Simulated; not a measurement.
# Hf4Br: one candidate of a structure search, part 3 of 3

Aim: relax a trial structure of Hf4Br and see where it ends.

DFT PBE, scalar-relativistic, plane waves, PAW. The steps go on from the part before.

**4. Full relaxation**

The end of the coarse run is made exact in the group found at a tolerance of 0.06 Å and reduced to its primitive cell.

The input, input.yaml:

```yaml
crystal:
  lattice:
    - [4.3080057638, 0.0, 0.0]
    - [0.0, 4.3080057638, 0.0]
    - [0.0, 0.0, 6.4112485933]
  atoms:
    - { symbol: Hf, position: [0.5, 0.0, 0.2689697896] }
    - { symbol: Hf, position: [0.0, 0.5, 0.7310302104] }
    - { symbol: Hf, position: [0.5, 0.0, 0.7310302104] }
    - { symbol: Hf, position: [0.0, 0.5, 0.2689697896] }
    - { symbol: Br, position: [0.0, 0.0, 0.0] }
basis:
  ecutwfc: 420
kpoints:
  mp_grid: { grid: [10, 10, 6] }
hamiltonian:
  xc: pbe
scf:
  occupations: { method: gaussian, width: 0.1 }
output:
  forces: true
  stress: true
  eigenvalues: true
relax:
  adjacent_minimum: "off"
  f_tol: 0.01
  max_steps: 80
  cell: { stress_tol: 0.05 }
```

On the command line:

```bash
$ dft run input.yaml --threads 1 --pin off --max-ram 2048MiB --backend cpu --events-out ev --progress --plain --runs-dir out
```

Log:

```text
Warning: RAYON_NUM_THREADS=1 ignored (pool sized by the plan → 1); use --threads N
Engine: dft, aarch64-unknown-linux-gnu
Pseudopotentials: kind: paw
Pseudopotential: Hf, paw, valence charge 26, recommended cutoff 420 eV (normal), Hf.paw
Pseudopotential: Br, paw, valence charge 7, recommended cutoff 420 eV (normal), Br.paw
Functional definition: PBE
  parameter kappa = 0.804
  parameter beta = 0.06672455060314922
  exchange = pbe_x(kappa = kappa, mu = beta*pi^2/3)
  correlation = pbe_c(beta = beta)
Crystal: 5 atoms, lattice volume = 118.986 Å³
Basis set: ecut = 420 eV, 2309 PW (Γ), exchange–correlation on 60×60×90 points (8 copies of the dense FFT grid, shifted against one another)
Bands: 67, of which v1, the nominal top of the filled ones, is band 56 counted from 1 (55 counted from 0)
Symmetry: 16 space group operations
Space group: P4/mmm (ITA 123), of the structure as read, at distance tolerance 4.9e-5 Å
k-points: 84 of 600
Non-local potential: Hf, projectors of the file, l = 0: 3, l = 1: 2, l = 2: 2, l = 3: 3
Non-local potential: Br, projectors of the file, l = 0: 2, l = 1: 2, l = 2: 2
PAW form: soft (Blöchl's): semilocal exchange-correlation on the pseudo side does not see the compensation charge
PAW one-centre angular grid: Hf, 590 points (default); XC on 64 Gauss nodes
PAW one-centre angular grid: Br, 110 points (default); XC on 64 Gauss nodes
Initial density: superposition of atomic densities (neutral atoms: chi_scale 0, normalization atom), corrected by the library's trained network
Initial wavefunctions: pseudopotential atomic-orbital guess
Functional: x = pbe(κ = 0.804, μ = 0.2195149727645171), c = pbe(β = 0.06672455060314922)
SCF iter   1: F=—  HF=-65664.684775 eV  |F-HF|=—  |Δ(HF+E_count)|=         —  Δρ=5.01e-3  dr2=3.79e-2  ethr=1.77e-3  ⟨swp⟩=5.9  Hψ=18331  notcnv=0  defer=2
preconditioner: auto → Kerker (q_TF=auto, 2.697 Å⁻¹)  [metal: Δε(μ)=0.029 eV  Ē_g=16.867 eV  σ=0.100 eV  W_gap=0.16  n_scr=36 (ndim 8)  ℏωp=34.5 eV  f_vac=0.000  D(μ)=5.30/eV (n_scr^D=36)]
SCF iter   2: F=—  HF=-65664.682387 eV  |F-HF|=—  |Δ(HF+E_count)|=   2.39e-3  Δρ=3.18e-3  dr2=1.72e-2  ethr=3.41e-5  ⟨swp⟩=2.0  Hψ=7327  notcnv=0  defer=2
SCF iter   3: F=—  HF=-65664.681268 eV  |F-HF|=—  |Δ(HF+E_count)|=   1.12e-3  Δρ=6.47e-4  dr2=7.39e-4  ethr=1.55e-5  ⟨swp⟩=2.4  Hψ=8827  notcnv=0  defer=2
SCF iter   4: F=—  HF=-65664.680985 eV  |F-HF|=—  |Δ(HF+E_count)|=   2.83e-4  Δρ=4.71e-4  dr2=2.92e-4  ethr=6.66e-7  ⟨swp⟩=2.2  Hψ=10096  notcnv=0  defer=2
SCF iter   5: F=—  HF=-65664.680915 eV  |F-HF|=—  |Δ(HF+E_count)|=   6.95e-5  Δρ=1.86e-4  dr2=5.51e-5  ethr=2.63e-7  ⟨swp⟩=2.0  Hψ=8247  notcnv=0  defer=2
SCF iter   6: F=—  HF=-65664.681062 eV  |F-HF|=—  |Δ(HF+E_count)|=   1.46e-4  Δρ=4.89e-5  dr2=4.57e-6  ethr=4.97e-8  ⟨swp⟩=2.0  Hψ=6094  notcnv=0  defer=4
SCF iter   7: F=—  HF=-65664.681062 eV  |F-HF|=—  |Δ(HF+E_count)|=   1.61e-7  Δρ=1.61e-5  dr2=4.80e-7  ethr=4.12e-9  ⟨swp⟩=2.0  Hψ=9769  notcnv=0  defer=4
SCF iter   8: F=-65664.681061 eV  HF=-65664.681061 eV  |F-HF|=1.37e-8  |Δ(HF+E_count)|=   1.55e-7  Δρ=3.90e-6  dr2=3.11e-8  ethr=9.01e-11  ⟨swp⟩=10.3  Hψ=28031  notcnv=0
SCF 1 converged in 8 iterations: F = -65664.681061 eV  dr2 = 3.11e-8
relax step   1: F+E_penalty+E_count = -65664.68106134 eV  Δ(F+E_penalty+E_count) = +0.000e0 eV  max|allowed force component| = 6.071e-2 eV/Å  Δτ_max = 0.0000 Å  P = +0.175 GPa  Ω = 118.986 Å³  (8 SCF iters, dr2 threshold 1.00e-7 eV, accepted)
Crystal: 5 atoms, lattice volume = 119.218 Å³
Basis set: ecut = 420 eV, 2317 PW (Γ), exchange–correlation on 60×60×90 points (8 copies of the dense FFT grid, shifted against one another)
Initial density: handed on by an earlier stage of this run
Initial wavefunctions: those handed on with the density
iter 1 solved again at ethr=2.82e-5 eV; its pass at ethr=3.10e-3 eV (dr2=3.13e-2 eV) is discarded
SCF iter   1: F=—  HF=-65664.684872 eV  |F-HF|=—  |Δ(HF+E_count)|=         —  Δρ=2.87e-3  dr2=3.15e-2  ethr=2.82e-5  ⟨swp⟩=1.9  Hψ=22641  notcnv=0
preconditioner: auto → Kerker (q_TF=auto, 2.696 Å⁻¹)  [metal: Δε(μ)=0.022 eV  Ē_g=16.845 eV  σ=0.100 eV  W_gap=0.12  n_scr=36 (ndim 8)  ℏωp=34.5 eV  f_vac=0.000  D(μ)=5.46/eV (n_scr^D=44)]
SCF iter   2: F=—  HF=-65664.680964 eV  |F-HF|=—  |Δ(HF+E_count)|=   3.91e-3  Δρ=1.72e-3  dr2=1.31e-2  ethr=2.82e-5  ⟨swp⟩=1.1  Hψ=5634  notcnv=0
SCF iter   3: F=—  HF=-65664.678314 eV  |F-HF|=—  |Δ(HF+E_count)|=   2.65e-3  Δρ=2.94e-4  dr2=2.59e-4  ethr=1.18e-5  ⟨swp⟩=2.0  Hψ=6291  notcnv=0
SCF iter   4: F=—  HF=-65664.678404 eV  |F-HF|=—  |Δ(HF+E_count)|=   8.95e-5  Δρ=1.20e-4  dr2=1.91e-5  ethr=2.34e-7  ⟨swp⟩=2.0  Hψ=9340  notcnv=0
SCF iter   5: F=—  HF=-65664.678376 eV  |F-HF|=—  |Δ(HF+E_count)|=   2.81e-5  Δρ=6.98e-5  dr2=7.88e-6  ethr=1.72e-8  ⟨swp⟩=2.1  Hψ=10312  notcnv=0
SCF iter   6: F=—  HF=-65664.678374 eV  |F-HF|=—  |Δ(HF+E_count)|=   1.46e-6  Δρ=3.04e-5  dr2=1.79e-6  ethr=7.10e-9  ⟨swp⟩=2.8  Hψ=10303  notcnv=0
SCF iter   7: F=-65664.678374 eV  HF=-65664.678374 eV  |F-HF|=3.67e-8  |Δ(HF+E_count)|=   2.77e-7  Δρ=8.50e-6  dr2=1.46e-7  ethr=4.20e-10  ⟨swp⟩=6.7  Hψ=24893  notcnv=0
SCF 2 converged in 7 iterations: F = -65664.678374 eV  dr2 = 1.46e-7
relax step   2: F+E_penalty+E_count = -65664.67837407 eV  Δ(F+E_penalty+E_count) = +2.687e-3 eV  max|allowed force component| = 1.547e-1 eV/Å  Δτ_max = 0.0133 Å  P = +0.053 GPa  Ω = 119.218 Å³  energy of the carried Pulay correction = -4.130e-5 eV  (7 SCF iters, dr2 threshold 4.66e-7 eV, rejected (line search))
Crystal: 5 atoms, lattice volume = 119.300 Å³
iter 1 solved again at ethr=1.73e-5 eV; its pass at ethr=3.10e-3 eV (dr2=1.92e-2 eV) is discarded
SCF iter   1: F=—  HF=-65664.686123 eV  |F-HF|=—  |Δ(HF+E_count)|=         —  Δρ=1.94e-3  dr2=1.89e-2  ethr=1.73e-5  ⟨swp⟩=2.0  Hψ=20140  notcnv=0
preconditioner: auto → Kerker (q_TF=auto, 2.696 Å⁻¹)  [metal: Δε(μ)=0.009 eV  Ē_g=16.849 eV  σ=0.100 eV  W_gap=0.05  n_scr=36 (ndim 8)  ℏωp=34.5 eV  f_vac=0.000  D(μ)=5.31/eV (n_scr^D=36)]
SCF iter   2: F=—  HF=-65664.684152 eV  |F-HF|=—  |Δ(HF+E_count)|=   1.97e-3  Δρ=1.20e-3  dr2=8.42e-3  ethr=1.71e-5  ⟨swp⟩=1.1  Hψ=5637  notcnv=0
SCF iter   3: F=—  HF=-65664.682696 eV  |F-HF|=—  |Δ(HF+E_count)|=   1.46e-3  Δρ=2.68e-4  dr2=1.51e-4  ethr=7.58e-6  ⟨swp⟩=2.0  Hψ=6260  notcnv=0
SCF iter   4: F=—  HF=-65664.682603 eV  |F-HF|=—  |Δ(HF+E_count)|=   9.27e-5  Δρ=1.89e-4  dr2=7.72e-5  ethr=1.36e-7  ⟨swp⟩=2.1  Hψ=10304  notcnv=0
SCF iter   5: F=—  HF=-65664.682729 eV  |F-HF|=—  |Δ(HF+E_count)|=   1.26e-4  Δρ=6.59e-5  dr2=1.10e-5  ethr=6.96e-8  ⟨swp⟩=2.0  Hψ=6524  notcnv=0
SCF iter   6: F=—  HF=-65664.682725 eV  |F-HF|=—  |Δ(HF+E_count)|=   4.27e-6  Δρ=2.45e-5  dr2=1.27e-6  ethr=9.87e-9  ⟨swp⟩=2.2  Hψ=9065  notcnv=0
SCF iter   7: F=—  HF=-65664.682721 eV  |F-HF|=—  |Δ(HF+E_count)|=   3.42e-6  Δρ=7.53e-6  dr2=9.91e-8  ethr=1.14e-9  ⟨swp⟩=2.2  Hψ=10274  notcnv=0
SCF iter   8: F=—  HF=-65664.682721 eV  |F-HF|=—  |Δ(HF+E_count)|=   1.16e-8  Δρ=2.12e-6  dr2=7.78e-9  ethr=8.93e-11  ⟨swp⟩=2.1  Hψ=6901  notcnv=0
SCF iter   9: F=—  HF=-65664.682721 eV  |F-HF|=—  |Δ(HF+E_count)|=   1.56e-9  Δρ=8.11e-7  dr2=1.28e-9  ethr=7.01e-12  ⟨swp⟩=2.0  Hψ=10151  notcnv=0
SCF iter  10: F=—  HF=-65664.682721 eV  |F-HF|=—  |Δ(HF+E_count)|=  8.15e-10  Δρ=2.51e-7  dr2=8.00e-11  ethr=1.15e-12  ⟨swp⟩=2.0  Hψ=8835  notcnv=0
SCF iter  11: F=-65664.682721 eV  HF=-65664.682721 eV  |F-HF|=2.91e-11  |Δ(HF+E_count)|=  5.82e-11  Δρ=9.22e-8  dr2=1.62e-11  ethr=1.00e-12  ⟨swp⟩=4.5  Hψ=20310  notcnv=0
SCF 3 converged in 11 iterations: F = -65664.682721 eV  dr2 = 1.62e-11
relax step   3: F+E_penalty+E_count = -65664.68272130 eV  Δ(F+E_penalty+E_count) = -1.660e-3 eV  max|allowed force component| = 1.695e-3 eV/Å  Δτ_max = 0.0026 Å  P = -0.035 GPa  Ω = 119.300 Å³  energy of the carried Pulay correction = -5.595e-5 eV  (11 SCF iters, accepted)
Crystal: 5 atoms, lattice volume = 119.257 Å³
iter 1 solved again at ethr=1.62e-8 eV; its pass at ethr=3.10e-3 eV (dr2=1.80e-5 eV) is discarded
SCF iter   1: F=—  HF=-65664.682613 eV  |F-HF|=—  |Δ(HF+E_count)|=         —  Δρ=1.00e-4  dr2=1.89e-5  ethr=1.62e-8  ⟨swp⟩=2.1  Hψ=23662  notcnv=0
preconditioner: auto → Kerker (q_TF=auto, 2.696 Å⁻¹)  [metal: Δε(μ)=0.005 eV  Ē_g=16.849 eV  σ=0.100 eV  W_gap=0.03  n_scr=36 (ndim 8)  ℏωp=34.5 eV  f_vac=0.000  D(μ)=5.33/eV (n_scr^D=36)]
SCF iter   2: F=—  HF=-65664.682754 eV  |F-HF|=—  |Δ(HF+E_count)|=   1.42e-4  Δρ=6.00e-5  dr2=7.96e-6  ethr=1.62e-8  ⟨swp⟩=1.0  Hψ=5630  notcnv=0
SCF iter   3: F=—  HF=-65664.682748 eV  |F-HF|=—  |Δ(HF+E_count)|=   6.87e-6  Δρ=9.40e-6  dr2=1.82e-7  ethr=7.17e-9  ⟨swp⟩=2.0  Hψ=8948  notcnv=0
SCF iter   4: F=—  HF=-65664.682748 eV  |F-HF|=—  |Δ(HF+E_count)|=   1.74e-8  Δρ=5.20e-6  dr2=2.93e-8  ethr=1.64e-10  ⟨swp⟩=2.0  Hψ=10143  notcnv=0
SCF iter   5: F=-65664.682747 eV  HF=-65664.682747 eV  |F-HF|=1.12e-9  |Δ(HF+E_count)|=   4.52e-8  Δρ=1.97e-6  dr2=5.31e-9  ethr=1.19e-11  ⟨swp⟩=5.5  Hψ=23281  notcnv=0
SCF 4 converged in 5 iterations: F = -65664.682747 eV  dr2 = 5.31e-9
relax step   4: F+E_penalty+E_count = -65664.68274749 eV  Δ(F+E_penalty+E_count) = -2.619e-5 eV  max|allowed force component| = 1.789e-3 eV/Å  Δτ_max = 0.0003 Å  P = -0.008 GPa  Ω = 119.257 Å³  energy of the carried Pulay correction = -4.837e-5 eV  (5 SCF iters, dr2 threshold 1.32e-8 eV, accepted)
Initial wavefunctions: pseudopotential atomic-orbital guess (no wavefunctions were taken with the density)
iter 1 solved again at ethr=1.32e-7 eV; its pass at ethr=3.10e-3 eV (dr2=1.46e-4 eV) is discarded
SCF iter   1: F=—  HF=-65664.682662 eV  |F-HF|=—  |Δ(HF+E_count)|=         —  Δρ=4.57e-6  dr2=7.56e-9  ethr=1.32e-7  ⟨swp⟩=4.1  Hψ=36132  notcnv=0
eigensolver tolerance schedule: the retry pair's looser diagonalisation over-reported the residual by 19377.17 of it (diagonalisation noise at 4.71 of the residual, at the tolerance the schedule requests for it); recorded, not acted on — ethr = c·dr2/N_el stays at c = 1.0e-1
preconditioner: auto → Kerker (q_TF=auto, 2.696 Å⁻¹)  [metal: Δε(μ)=0.006 eV  Ē_g=16.849 eV  σ=0.100 eV  W_gap=0.03  n_scr=36 (ndim 8)  ℏωp=34.5 eV  f_vac=0.000  D(μ)=5.33/eV (n_scr^D=36)]
SCF iter   2: F=—  HF=-65664.682802 eV  |F-HF|=—  |Δ(HF+E_count)|=   1.41e-4  Δρ=2.63e-6  dr2=3.97e-9  ethr=6.81e-12  ⟨swp⟩=4.0  Hψ=17994  notcnv=0
SCF iter   3: F=—  HF=-65664.682802 eV  |F-HF|=—  |Δ(HF+E_count)|=   4.25e-9  Δρ=1.29e-6  dr2=1.64e-9  ethr=3.58e-12  ⟨swp⟩=2.5  Hψ=7907  notcnv=0
SCF iter   4: F=—  HF=-65664.682802 eV  |F-HF|=—  |Δ(HF+E_count)|=  9.31e-10  Δρ=3.21e-7  dr2=2.42e-10  ethr=1.48e-12  ⟨swp⟩=2.2  Hψ=8233  notcnv=0
SCF iter   5: F=—  HF=-65664.682802 eV  |F-HF|=—  |Δ(HF+E_count)|=    0.00e0  Δρ=1.66e-7  dr2=4.36e-11  ethr=1.00e-12  ⟨swp⟩=4.9  Hψ=28091  notcnv=0
SCF iter   6: F=-65664.682802 eV  HF=-65664.682802 eV  |F-HF|=1.46e-11  |Δ(HF+E_count)|=  4.37e-11  Δρ=4.68e-8  dr2=3.11e-12  ethr=1.00e-12  ⟨swp⟩=5.0  Hψ=20257  notcnv=0
SCF 5 converged in 6 iterations: F = -65664.682802 eV  dr2 = 3.11e-12
relax step   5: F+E_penalty+E_count = -65664.68280248 eV  Δ(F+E_penalty+E_count) = -5.499e-5 eV  max|allowed force component| = 1.759e-3 eV/Å  Δτ_max = 0.0000 Å  P = -0.007 GPa  Ω = 119.257 Å³  stress off target by 1.57e-2 GPa  SCF on the basis re-selected at this cell (its energy is not comparable with the rows above)  (6 SCF iters)
basis re-selected at this cell: Δ(F+E_penalty+E_count) = -5.499e-5 eV, ΔP = +0.000 GPa vs the last step (what re-selecting the basis moved, of the pressure what is left beyond the Pulay correction that the steps carried, after the strain that the cell walked since its last selection, with what the two solves' SCF thresholds leave and, on support functions, any second-order correction that the steps lacked; it is no measure of the basis error at this ecutwfc). This SCF's stress stands 1.57e-2 GPa from its target on what of the cell is left free (relax.cell.stress_tol is 5.00e-2 GPa) and its largest allowed force component is 1.76e-3 eV/Å (relax.f_tol is 1.00e-2 eV/Å): within both
SCF converged after 6 iterations
Free energy (F): -65664.682802 eV
Harris-Foulkes:  -65664.682802 eV  (|F-HF|=1.46e-11)
Internal energy: -65664.656145 eV  (E = F + TS)
E sigma→0 (E₀):  -65664.669474 eV
Entropy (-TS):   -0.026657 eV (-5.331 meV/atom)
Fermi energy:    16.594064 eV
--- Per-component energies (eV) ---
  E_band       = -178.578165
  E_kinetic    = 1835.770607
  E_local      = -23317.238396  (includes V_loc(G=0)·N_el)
  E_nonlocal   = -4908.033272
  E_hartree    = 10849.970250
  E_xc         = -1464.189499
  E_vxc        = -1168.012415  (∫ρ·V_xc dr)
  E_paw        = -29956.838973  (= ΣΔE_a)
  E_vpaw       = 5678.994722  (= ΣTr[D̂ρ^β])
  E_aug_tail   = -0.000005  (compensation charges beyond the density's cutoff)
  E_ewald      = -18704.096856
  E_smearing   = -0.026657  (= −TS)
  E_closure    = -0.000000  (closes the sum)
  Σ components = -65664.682802   (vs F -65664.682802, Δ=0.00e0)
--- Forces (eV/Å), atoms counted from 1 ---
  atom   1  Hf     0.00000000     0.00000000    -0.00175920
  atom   2  Hf     0.00000000     0.00000000     0.00175920
  atom   3  Hf     0.00000000     0.00000000     0.00175920
  atom   4  Hf     0.00000000     0.00000000    -0.00175920
  atom   5  Br    -0.00000000    -0.00000000     0.00000000
  max |Σ_I F_I| component: 6.94e-18 eV/Å
--- Stress (GPa, compression-positive) ---
       -0.002976       0.000000       0.000000
        0.000000      -0.002976       0.000000
        0.000000       0.000000      -0.015740
  P = ⅓ Tr σ = -0.0072 GPa (-0.072 kbar)
--- Band table (eV; the first three rows and the last of 84) ---
  k-point 0: bands = ["-45.5641", "-45.5353", "-45.4989", "-45.4711", "-14.6092", "-14.4896", "-14.4896", "-14.4340", "-14.4235", "-14.4235", "-14.0768", "-13.9606", "-13.9276", "-13.9276", "-13.8811", "-13.8811", "-2.3645", "4.4321", "4.4433", "4.4433", "4.4503", "4.4632", "4.4642", "4.4725", "4.4786", "4.4794", "4.4796", "4.4796", "4.4821", "4.4821", "4.4978", "4.5022", "4.5022", "4.5097", "4.5141", "4.5141", "4.5195", "4.5195", "4.5197", "4.5254", "4.5290", "4.5290", "4.5406", "4.5462", "4.5462", "8.1159", "9.2537", "9.2537", "11.3960", "13.7095", "14.3554", "14.9046", "15.0680", "15.2587", "15.7096", "16.7886", "16.7886", "17.8142", "18.0180", "18.0180", "18.1719", "19.1744", "19.1744", "21.2395", "21.2395", "21.4366", "21.9732"]
  k-point 1: bands = ["-45.5633", "-45.5362", "-45.4981", "-45.4719", "-14.5843", "-14.4862", "-14.4862", "-14.4270", "-14.4270", "-14.4147", "-14.1043", "-13.9813", "-13.9257", "-13.9257", "-13.8830", "-13.8830", "-2.3591", "4.4254", "4.4456", "4.4456", "4.4571", "4.4641", "4.4651", "4.4736", "4.4775", "4.4775", "4.4777", "4.4789", "4.4832", "4.4832", "4.4993", "4.5012", "4.5012", "4.5075", "4.5143", "4.5143", "4.5186", "4.5186", "4.5199", "4.5252", "4.5300", "4.5300", "4.5378", "4.5449", "4.5449", "8.0514", "9.2680", "9.2680", "11.6067", "13.8329", "14.1372", "14.9513", "15.3153", "15.3424", "15.6465", "16.5435", "16.5435", "17.7535", "17.9341", "18.2179", "18.2179", "19.5055", "19.5055", "20.6454", "20.8120", "20.8120", "21.7567"]
  k-point 2: bands = ["-45.5615", "-45.5380", "-45.4964", "-45.4736", "-14.5232", "-14.4776", "-14.4776", "-14.4357", "-14.4357", "-14.3694", "-14.1706", "-14.0297", "-13.9213", "-13.9213", "-13.8874", "-13.8874", "-2.3483", "4.4168", "4.4519", "4.4519", "4.4662", "4.4662", "4.4671", "4.4715", "4.4715", "4.4755", "4.4762", "4.4777", "4.4857", "4.4857", "4.4988", "4.4988", "4.5025", "4.5033", "4.5148", "4.5148", "4.5170", "4.5170", "4.5204", "4.5247", "4.5313", "4.5325", "4.5325", "4.5418", "4.5418", "7.9340", "9.2971", "9.2971", "12.1388", "13.5879", "14.1400", "15.0831", "15.4824", "15.5272", "16.0314", "16.1886", "16.1886", "17.3957", "17.5845", "18.6404", "18.6404", "18.9055", "20.0044", "20.0044", "20.3083", "20.3083", "21.7439"]
  k-point 83: bands = ["-45.5276", "-45.5276", "-45.5064", "-45.5064", "-14.6426", "-14.6351", "-14.4402", "-14.4076", "-14.4076", "-14.4011", "-14.1275", "-14.1275", "-13.9595", "-13.9331", "-13.7978", "-13.7687", "-2.1564", "4.4439", "4.4504", "4.4504", "4.4531", "4.4531", "4.4581", "4.4725", "4.4735", "4.4762", "4.4773", "4.4794", "4.4809", "4.4809", "4.4903", "4.4903", "4.4908", "4.4934", "4.4946", "4.5083", "4.5099", "4.5099", "4.5231", "4.5231", "4.5241", "4.5576", "4.5596", "4.5611", "4.5625", "8.6914", "8.6914", "9.1715", "13.9754", "13.9754", "14.5348", "14.7760", "14.9563", "16.0261", "16.0261", "16.9972", "16.9972", "18.5302", "18.5348", "18.5433", "18.5433", "18.7975", "18.7975", "19.5180", "19.9234", "20.0467", "20.3957"]
--- Relaxed structure (4 steps of the walk, 3 accepted, 1 SCFs on fresh bases) ---
  F+E_penalty+E_count = -65664.68280248 eV   max|allowed force component| = 1.759e-3 eV/Å   (the final SCF, on the basis selected at the relaxed cell)
  cell:  # Å, volume = 119.2573 Å³
    - [4.321137360047933, -8.434416496645655e-35, 0.0]
    - [-8.434416496645655e-35, 4.321137360047933, 0.0]
    - [0.0, 0.0, 6.3868805157675945]
  atoms:
    - { symbol: Hf, position: [0.5, 4.3658041897715166e-39, 0.26932078654109765] }
    - { symbol: Hf, position: [2.1829020948857583e-39, 0.5, 0.7306792134589022] }
    - { symbol: Hf, position: [0.5, 4.3658041897715166e-39, 0.7306792134589022] }
    - { symbol: Hf, position: [2.1829020948857583e-39, 0.5, 0.26932078654109765] }
    - { symbol: Br, position: [-8.73160837954244e-39, -1.746321675908488e-38, 0.0] }
```

Run time: 6.9 min. Hardware: 1 thread of Arm Neoverse N1, shared host; peak memory 0.71 GiB.

The steps of the relaxation:

| step | energy from step 1 (eV/cell) | largest force component (eV/Å) | pressure (GPa) | volume (Å³) |
| --- | --- | --- | --- | --- |
| 1 | 0.0000 | 0.0607 | 0.17 | 118.99 |
| 2 | 0.0027 | 0.1547 | 0.05 | 119.22 |
| 3 | -0.0017 | 0.0017 | -0.03 | 119.30 |
| 4 | -0.0017 | 0.0018 | -0.01 | 119.26 |
| 5 | -0.0017 | 0.0018 | -0.01 | 119.26 |

Step 1 is the start. Step 5 repeats the geometry before it on a plane-wave basis chosen anew for that cell, so its energy need not be comparable with the rows above. Step 2 was tried and not accepted.

|  | before | after | change |
| --- | --- | --- | --- |
| a (Å) | 4.308 | 4.321 | +0.3 % |
| b (Å) | 4.308 | 4.321 | +0.3 % |
| c (Å) | 6.411 | 6.387 | -0.4 % |
| volume (Å³/atom) | 23.80 | 23.85 | +0.2 % |
| shortest distance (Å) | 2.759 | 2.762 | +0.1 % |
| space group (0.01 Å) | P4/mmm | P4/mmm | same |

Forces and stress were held to the start's 16 operations: a distortion of lower symmetry was not tested.

**5. Summary of results**

The summary covers parts 1 to 3. Changes of volume or cell count from the first structure of part 1.

```
                              quantity                                                                      value
symmetry at the end (tolerance 0.05 Å)                                               space group P4/mmm (No. 123)
                     conventional cell  a = 4.321 Å, b = 4.321 Å, c = 6.387 Å, α = 90.00°, β = 90.00°, γ = 90.00°
                                volume                                                              23.85 Å³/atom
              energy over the elements                                                              +0.79 eV/atom
                       gap on the mesh                                                               none (metal)
```

The space group P4/mmm (No. 123) is kept, and the volume per atom shrinks by 12.3 % from the first guess. The formation energy is positive, so the separate elements lie lower. No finished test with a distortion of lower symmetry is shown, so the end may be a saddle point. The runs treat Hf without spin-orbit coupling. The final runs have no spin polarisation, so no magnetic state was tried and one may lie lower.
